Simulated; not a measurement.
# CH2NOSb: energies of removing a hydrogen, by script

All numbers are computed with an electronic-structure code through its Python package. Level of theory: PBE0+D3(BJ)/def2-SVPD.

### Step 1. Starting point

Bond lengths: O1–Sb2 1.961 Å, Sb2–C3 1.986 Å, Sb2–N4 1.963 Å, C3–N4 1.330 Å, O1–H5 1.026 Å, C3–H6 1.112 Å. Angles: O1–Sb2–C3 89.5°, O1–Sb2–N4 93.4°, C3–Sb2–N4 39.4°, Sb2–O1–H5 106.7°, Sb2–C3–N4 69.4°, Sb2–C3–H6 143.4°, N4–C3–H6 146.7°, Sb2–N4–C3 71.3°.

The script holds or builds the structure itself.

### Step 2. The code

Input file ch2nosb.py:

```python
"""Cost of removing each kind of hydrogen from CH2NOSb, fragments frozen."""

import dft as az
from ase import Atoms


def single_point(molecule, charge=0, unpaired=0):
    calc = (
        molecule.calculation()
        .basis(gaussian="def2-SVPD")
        .functional("PBE0", dispersion="d3bj")
    )
    if charge:
        calc = calc.charge(charge)
    if unpaired:
        calc = calc.spin("collinear", total=unpaired)
    return calc.run(threads=1, pin="off").report["free_energy_ev"]

def without(molecule, index):
    rest = az.Crystal.molecule()
    for i, site in enumerate(molecule.cartesian_sites):
        if i != index:
            rest = rest.atom(site.symbol, site.position_ang)
    return rest

atoms = Atoms(["O", "Sb", "C", "N", "H", "H"], positions=[
    [-1.3097, 0.1716, -1.019],
    [0.5143, -0.5471, -1.0559],
    [0.6986, -0.1297, 0.8772],
    [0.3395, -1.3988, 0.7039],
    [-1.2298, 1.1866, -1.1466],
    [1.0293, 0.6533, 1.5941],
])
mol = az.Crystal.molecule_from_ase(atoms)

whole = single_point(mol, 0)
hydrogen = single_point(az.Crystal.molecule().atom("H", (0, 0, 0)), 0, 1)
print(f"E(molecule) = {whole:.5f} eV, E(H) = {hydrogen:.5f} eV")
for index in [4, 5]:
    radical = single_point(without(mol, index), 0, 1)
    print(f"H{index}: homolysis {23.060548 * (radical + hydrogen - whole):.1f} kcal/mol")
    anion = single_point(without(mol, index), -1)
    print(f"H{index}: loss of a proton {23.060548 * (anion - whole):.1f} kcal/mol")
```

### Step 3. What the engine is handed

The engine receives this input (first run):

```yaml
crystal:
  periodic: [false, false, false]
  atoms:
    - { symbol: O, position_ang: [-1.3097, 0.1716, -1.019] }
    - { symbol: Sb, position_ang: [0.5143, -0.5471, -1.0559] }
    - { symbol: C, position_ang: [0.6986, -0.1297, 0.8772] }
    - { symbol: "N", position_ang: [0.3395, -1.3988, 0.7039] }
    - { symbol: H, position_ang: [-1.2298, 1.1866, -1.1466] }
    - { symbol: H, position_ang: [1.0293, 0.6533, 1.5941] }
basis:
  gaussian:
    orbitals: def2-SVPD
hamiltonian:
  xc: pbe0
  dispersion: d3bj
```

### Step 4. The run

Run with:

```bash
python ch2nosb.py
```

Q: Estimate wall time and peak memory on 1 thread of Arm Neoverse V1, shared host.

About 30 s, with a peak of 0.45 GiB.
